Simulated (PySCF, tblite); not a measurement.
**C₄H₉GeN₂P: geometry, infrared bands and NMR shifts**

Aim: predict the infrared bands and NMR shifts of C₄H₉GeN₂P (`CCc1pcn[n]1[GeH3]`).

Computed with tblite 0.8.0 and PySCF 2.14.0, with density-fitted response routines of our own, on a single molecule in the gas phase. Atoms are numbered from 0 throughout.

### Step 1. Starting geometry

17 atoms, charge 0, multiplicity 1; geometry from: force field or distance geometry start.

Bonds of the start (Å): C0–C1 1.55, C1–C2 1.48, C2–P3 1.66, P3–C4 1.91, C4–N5 1.29, N5–N6 1.30, N6–Ge7 1.91, N6–C2 1.32, C0–H8 1.12, C0–H9 1.09, C0–H10 1.09, C1–H11 1.09, C1–H12 1.10, C4–H13 1.08, Ge7–H14 1.53, Ge7–H15 1.52, Ge7–H16 1.56.

### Step 2. Relaxing the molecule with GFN2-xTB

What the job is given:

```
{"job": {"kind": "relax", "xc": "GFN2-xTB", "basis": "xTB"}, "charge": 0, "multiplicity": 1}
C      2.150100     0.017200     0.567900
C      1.297300     0.017300    -0.724600
C      0.018800    -0.684200    -0.475000
P     -0.267400    -2.306800    -0.696600
C     -2.088100    -2.160700    -0.149100
N     -2.147000    -0.888000     0.078900
N     -1.109600    -0.123400    -0.074800
Ge    -1.202900     1.746000     0.287800
H      1.861500     0.948800     1.119700
H      3.215000    -0.040000     0.337100
H      1.849000    -0.828300     1.192300
H      1.197700     1.011600    -1.149400
H      1.868600    -0.603400    -1.426900
H     -2.904200    -2.868400    -0.055800
H     -0.654400     2.036000     1.683800
H     -0.408000     2.506700    -0.754400
H     -2.683400     2.231400     0.229200
```

Command:

```bash
$ OMP_NUM_THREADS=1 python probes_run.py task.json out
```

This one command runs all jobs of the session in turn.

The log of the run:

```text
step      E/eV     max force
  0    -636.54960    4.300
  1    -637.13410    1.741
  2    -637.36550    1.769
  3    -637.47523    1.211
  4    -637.54633    0.585
  5    -637.57035    0.436
  6    -637.59332    0.369
  7    -637.60518    0.365
  8    -637.61664    0.224
  9    -637.62302    0.236
 10    -637.62918    0.218
 11    -637.63549    0.230
 12    -637.64313    0.249
 13    -637.65114    0.273
 14    -637.65947    0.268
 15    -637.66788    0.239
 16    -637.67577    0.230
 17    -637.68302    0.185
 18    -637.68999    0.177
 19    -637.69537    0.143
 20    -637.69819    0.115
 21    -637.69976    0.108
 22    -637.70121    0.113
 23    -637.70296    0.109
 24    -637.70513    0.132
 25    -637.70750    0.118
 26    -637.70984    0.141
 27    -637.71214    0.154
 28    -637.71449    0.133
 29    -637.71666    0.102
 30    -637.71822    0.081
 31    -637.71924    0.076
 32    -637.71997    0.080
 33    -637.72083    0.073
 34    -637.72191    0.072
 35    -637.72297    0.076
 36    -637.72382    0.064
 37    -637.72448    0.062
 38    -637.72511    0.055
 39    -637.72577    0.067
 40    -637.72648    0.084
 41    -637.72721    0.076
 42    -637.72792    0.064
 43    -637.72863    0.072
 44    -637.72936    0.063
 45    -637.73008    0.063
 46    -637.73087    0.074
 47    -637.73184    0.066
 48    -637.73259    0.053
 49    -637.73310    0.064
 50    -637.73362    0.066
 51    -637.73413    0.061
 52    -637.73459    0.046
 53    -637.73494    0.047
 54    -637.73518    0.038
 55    -637.73533    0.025
 56    -637.73547    0.027
 57    -637.73555    0.019
 58    -637.73560    0.018
 59    -637.73565    0.018
 60    -637.73571    0.015
 61    -637.73576    0.018
 62    -637.73581    0.016
 63    -637.73584    0.012
 64    -637.73587    0.013
 65    -637.73591    0.016
 66    -637.73598    0.019
 67    -637.73608    0.028
 68    -637.73621    0.033
 69    -637.73635    0.029
 70    -637.73653    0.040
 71    -637.73681    0.051
 72    -637.73724    0.050
 73    -637.73778    0.058
 74    -637.73837    0.059
 75    -637.73904    0.069
 76    -637.73999    0.087
 77    -637.74130    0.091
 78    -637.74176    0.118
 79    -637.74250    0.112
 80    -637.74375    0.059
 81    -637.74430    0.052
 82    -637.74528    0.049
 83    -637.74593    0.058
 84    -637.74651    0.051
 85    -637.74682    0.041
 86    -637.74709    0.040
 87    -637.74738    0.040
 88    -637.74770    0.021
 89    -637.74776    0.018
 90    -637.74781    0.019
 91    -637.74787    0.018
 92    -637.74793    0.017
 93    -637.74797    0.014
 94    -637.74800    0.012
 95    -637.74803    0.014
 96    -637.74806    0.014
 97    -637.74809    0.015
 98    -637.74812    0.013
 99    -637.74815    0.014
100    -637.74818    0.013
101    -637.74822    0.020
102    -637.74827    0.023
103    -637.74832    0.018
104    -637.74837    0.015
105    -637.74841    0.012
106    -637.74843    0.016
107    -637.74845    0.013
108    -637.74846    0.008
```

The steps of the relaxation: (not every step is listed)

| step | energy from step 0 (eV) | largest force (eV/Å) |
| --- | --- | --- |
| 0 | 0.0000 | 4.3002 |
| 1 | -0.5845 | 1.7406 |
| 2 | -0.8159 | 1.7690 |
| 3 | -0.9256 | 1.2115 |
| 4 | -0.9967 | 0.5852 |
| 5 | -1.0207 | 0.4356 |
| 6 | -1.0437 | 0.3688 |
| 7 | -1.0556 | 0.3649 |
| 8 | -1.0670 | 0.2245 |
| 17 | -1.1334 | 0.1847 |
| 26 | -1.1602 | 0.1409 |
| 35 | -1.1734 | 0.0757 |
| 44 | -1.1798 | 0.0633 |
| 53 | -1.1853 | 0.0465 |
| 62 | -1.1862 | 0.0158 |
| 71 | -1.1872 | 0.0512 |
| 80 | -1.1941 | 0.0592 |
| 89 | -1.1982 | 0.0185 |
| 98 | -1.1985 | 0.0135 |
| 103 | -1.1987 | 0.0185 |
| 104 | -1.1988 | 0.0152 |
| 105 | -1.1988 | 0.0117 |
| 106 | -1.1988 | 0.0158 |
| 107 | -1.1988 | 0.0132 |
| 108 | -1.1989 | 0.0084 |

Close pairs (by a distance rule), those that changed most:

| bond | before (Å) | after (Å) | change (Å) |
| --- | --- | --- | --- |
| P3–C4 | 1.907 | 1.757 | -0.150 |
| Ge7–H16 | 1.559 | 1.485 | -0.074 |
| C2–P3 | 1.662 | 1.732 | +0.069 |
| N6–Ge7 | 1.907 | 1.849 | -0.057 |
| N5–N6 | 1.298 | 1.335 | +0.037 |
| Ge7–H14 | 1.528 | 1.492 | -0.035 |
| C0–H8 | 1.121 | 1.092 | -0.029 |
| C2–N6 | 1.322 | 1.345 | +0.023 |

The end geometry stands in the next job.

### Step 3. Harmonic vibrations with GFN2-xTB

What the job is given:

```
{"job": {"kind": "ir", "xc": "GFN2-xTB", "basis": "xTB"}, "charge": 0, "multiplicity": 1}
C      2.112823     0.084689     0.482011
C      1.362269    -0.184285    -0.822281
C      0.027987    -0.790870    -0.549276
P     -0.438301    -2.454532    -0.663413
C     -2.008645    -1.932633    -0.073126
N     -2.118583    -0.654766     0.163947
N     -0.977288    -0.016504    -0.104452
Ge    -1.240298     1.749981     0.374976
H      1.549314     0.779169     1.108641
H      3.089857     0.515008     0.275922
H      2.247963    -0.843918     1.032591
H      1.227856     0.755293    -1.370237
H      1.943931    -0.866332    -1.444839
H     -2.859232    -2.570052     0.094904
H     -1.223269     1.773851     1.867104
H     -0.131393     2.579369    -0.194861
H     -2.571990     2.088562    -0.187521
```

The log of the run:

```text
mode    cm-1     km/mol
  1      53.7      0.28
  2      91.0      0.37
  3     107.1      0.23
  4     142.8      1.34
  5     158.3      0.83
  6     214.6      1.41
  7     263.7     16.82
  8     319.1      1.27
  9     350.6     14.69
 10     505.0      6.28
 11     542.9     51.59
 12     573.8     64.02
 13     582.4     44.03
 14     610.3     18.17
 15     739.2    322.31
 16     751.2     36.93
 17     785.6     19.73
 18     801.2      9.98
 19     803.8    123.05
 20     823.9     99.44
 21     835.6      3.10
 22     914.4      9.85
 23    1006.4     11.37
 24    1057.9     31.54
 25    1073.4      5.47
 26    1118.1     23.22
 27    1211.0     29.36
 28    1239.1     48.61
 29    1262.6     52.62
 30    1315.6     13.58
 31    1359.2     13.15
 32    1403.1      2.68
 33    1459.0     60.70
 34    1464.8      2.20
 35    1486.6      1.64
 36    1492.9      4.06
 37    1993.8    109.88
 38    2070.2    375.54
 39    2127.6    322.19
 40    2921.2     42.81
 41    2972.8     23.33
 42    2990.8     34.46
 43    3034.6     27.43
 44    3036.7     27.88
 45    3112.6     10.57
```

Which atoms move in the most intense modes:

```csv
cm⁻¹,km/mol,atoms
574,64.0,"H16 43 %, H15 22 %, C2 12 %"
739,322.3,"H15 27 %, H16 23 %, H14 19 %"
804,123.0,"H15 46 %, H16 23 %, H14 13 %, H13 13 %"
824,99.4,"H14 51 %, H16 32 %, H15 14 %"
1459,60.7,"C4 40 %, N5 35 %"
1994,109.9,"H15 66 %, H14 24 %"
2070,375.5,"H14 69 %, H15 29 %"
2128,322.2,H16 89 %
```

### Step 4. Shielding tensors: PBE0/pcSseg-1

The job, as its differences from that of step 3:

```diff
@@ -1,2 +1,2 @@
-{"job": {"kind": "ir", "xc": "GFN2-xTB", "basis": "xTB"}, "charge": 0, "multiplicity": 1}
+{"job": {"kind": "nmr", "xc": "PBE0", "basis": "pcSseg-1"}, "charge": 0, "multiplicity": 1}
 C      2.112823     0.084689     0.482011
```

Method: GIAO PBE0/pcSseg-1 NMR shielding, non-relativistic, gas phase.

The log of the run:

```text
coarse grid: 67040 points
cycle   1  E = -2684.6383017911  dE =  5.835e-01  |g| = 9.071e-01  |ddm| = 4.061e+00
cycle   2  E = -2684.6104894704  dE =  2.781e-02  |g| = 9.368e-01  |ddm| = 1.058e+00
cycle   3  E = -2684.7023614318  dE = -9.187e-02  |g| = 1.801e-01  |ddm| = 6.826e-01
cycle   4  E = -2684.7076379058  dE = -5.276e-03  |g| = 1.000e-01  |ddm| = 2.327e-01
cycle   5  E = -2684.7098413889  dE = -2.203e-03  |g| = 1.003e-02  |ddm| = 9.205e-02
cycle   6  E = -2684.7098603602  dE = -1.897e-05  |g| = 5.329e-03  |ddm| = 1.615e-02
cycle   7  E = -2684.7098673115  dE = -6.951e-06  |g| = 7.125e-04  |ddm| = 5.890e-03
final grid: 140128 points
cycle   8  E = -2684.7099360370  dE = -3.464e-08  |g| = 8.937e-04  |ddm| = 2.716e-03
cycle   9  E = -2684.7099357900  dE =  2.471e-07  |g| = 1.421e-03  |ddm| = 1.940e-03
cycle  10  E = -2684.7099362047  dE = -4.147e-07  |g| = 1.589e-04  |ddm| = 1.156e-03
cycle  11  E = -2684.7099362105  dE = -5.803e-09  |g| = 4.685e-05  |ddm| = 1.958e-04
cycle  12  E = -2684.7099362110  dE = -5.130e-10  |g| = 7.925e-06  |ddm| = 4.492e-05
converged SCF energy = -2684.7099362110

GIAO shielding tensors (ppm)
atom      isotropic    diamagn.    paramagn.     s11        s22        s33       span
  0 C      163.967     248.552     -84.585    153.019    153.992    184.890     31.872
  1 C      159.353     247.373     -88.021    146.090    160.730    171.239     25.150
  2 C       -5.641     261.386    -267.026   -143.353      5.046    121.385    264.737
  3 P      218.875     969.713    -750.838     95.555    113.257    447.814    352.259
  4 C       17.703     262.391    -244.688   -104.140     31.486    125.763    229.903
  5 N     -118.684     326.286    -444.970   -380.900   -112.212    137.060    517.961
  6 N       23.257     333.883    -310.625    -75.547     20.607    124.713    200.260
  7 Ge    1489.987    2757.420   -1267.433   1397.935   1462.475   1609.552    211.617
  8 H       30.484      32.072      -1.588     24.718     31.989     34.745     10.027
  9 H       30.213      28.868       1.345     25.952     26.576     38.111     12.158
 10 H       30.374      30.175       0.200     26.110     29.256     35.757      9.647
 11 H       28.702      31.826      -3.125     24.552     28.477     33.075      8.523
 12 H       28.299      30.116      -1.817     22.663     28.049     34.184     11.521
 13 H       22.894      30.787      -7.893     20.989     21.301     26.391      5.403
 14 H       26.665      29.537      -2.871     20.607     21.717     37.671     17.065
 15 H       26.511      30.032      -3.520     18.522     24.250     36.762     18.240
 16 H       26.367      29.043      -2.676     18.833     22.114     38.154     19.321
```

It took 1.9 min on 1 thread, shared host.

Shifts follow as δ = σ(reference) − σ, with reference shieldings (ppm) from runs at the same level and on the same kind of geometry: 1H TMS 31.72, 13C TMS 186.9, 15N NH3 267.7, 31P H3PO4 318.4, 73Ge GeMe4 1331. The references are single molecules in the gas phase, so shifts against H2O, NH3, PH3, H3PO4 or CFCl3 are not on the usual liquid scales and can be off by tens of ppm. Atoms listed in one row are averaged.

```
        atoms                                          environment  σ (ppm)  δ (ppm)
           C2  substituted aromatic carbon next to a ring nitrogen     -5.6    192.6
           C4                  aromatic CH next to a ring nitrogen     17.7    169.2
           C1                          sp3 CH2 on an aromatic ring    159.4     27.6
           C0                                        methyl carbon    164.0     23.0
          H13   hydrogen on an aromatic CH next to a ring nitrogen    22.89     8.82
H14, H15, H16                  hydrogen on a germanium bonded to N    26.51     5.20
     H11, H12           hydrogen on an sp3 CH2 on an aromatic ring    28.50     3.22
  H8, H9, H10                          hydrogen on a methyl carbon    30.36     1.36
           P3       phosphorus bonded to 2 C, in a 5-membered ring    218.9     99.5
           N5                   pyridine-type nitrogen of an azole   -118.7    386.4
           N6                           pyrrole-type ring nitrogen     23.3    244.5
          Ge7                           germanium bonded to N, 3 H     1490     -159
```

Charges from the same density, by scheme (e):

```csv
atoms,Mulliken,IAO,Hirshfeld,ESP fit
C0,-0.27,-0.41,-0.12,-0.18
C1,-0.19,-0.26,-0.07,0.08
C2,-0.13,-0.13,-0.01,-0.15
P3,0.29,0.20,-0.01,-0.22
C4,-0.17,-0.27,-0.08,0.16
N5,-0.20,-0.23,-0.14,-0.56
N6,-0.61,-0.19,-0.05,0.32
Ge7,0.50,0.64,0.38,0.25
```

Mayer bond orders: C0–C1 1.04, C1–C2 1.03, C2–P3 1.38, P3–C4 1.22, C4–N5 1.58, N5–N6 1.15, N6–Ge7 0.60, N6–C2 1.17.

Ring of atoms C2, P3, C4, N5, N6: NICS(0) -12.3, NICS(1) -12.5, NICS(1)zz -29.3 ppm (means of both faces).

### Step 5. What came out

| quantity | value |
| --- | --- |
| strongest single infrared mode (GFN2-xTB) | 2070 cm⁻¹, 376 km/mol |
| zero-point energy (GFN2-xTB) | 76.0 kcal/mol |
| 13C shifts against TMS (PBE0/pcSseg-1) | 192.6, 169.2, 27.6, 23.0 ppm |
| 1H shifts against TMS (PBE0/pcSseg-1, means over atoms taken as alike) | 8.82, 5.20, 3.22, 1.36 ppm |
| 31P shifts against H3PO4 (PBE0/pcSseg-1) | 99.5 ppm |
| 15N shifts against NH3 (PBE0/pcSseg-1) | 386.4, 244.5 ppm |
| 73Ge shifts against GeMe4 (PBE0/pcSseg-1) | -159 ppm |

**Reading.** The optimisation took 108 steps and gained 1.199 eV; among the close pairs (by a distance rule), P3–C4 changed most, from 1.907 to 1.757 Å. No mode is imaginary among the 45: a minimum at this level. The strongest single mode, at 2070 cm⁻¹, moves mainly H14. GFN2-xTB is a fitted tight-binding method: band positions and strengths are rough. Its intensities can rank the bands wrongly. At PBE0/pcSseg-1: Shielding is most anisotropic at N5 (span 518 ppm, paramagnetic term -445 ppm). NICS(1)zz of -29 ppm above the planar ring from C2 marks a diatropic (aromatic) ring current. Spin-orbit coupling is left out, which matters for shieldings and couplings at and beside the heavy atoms.
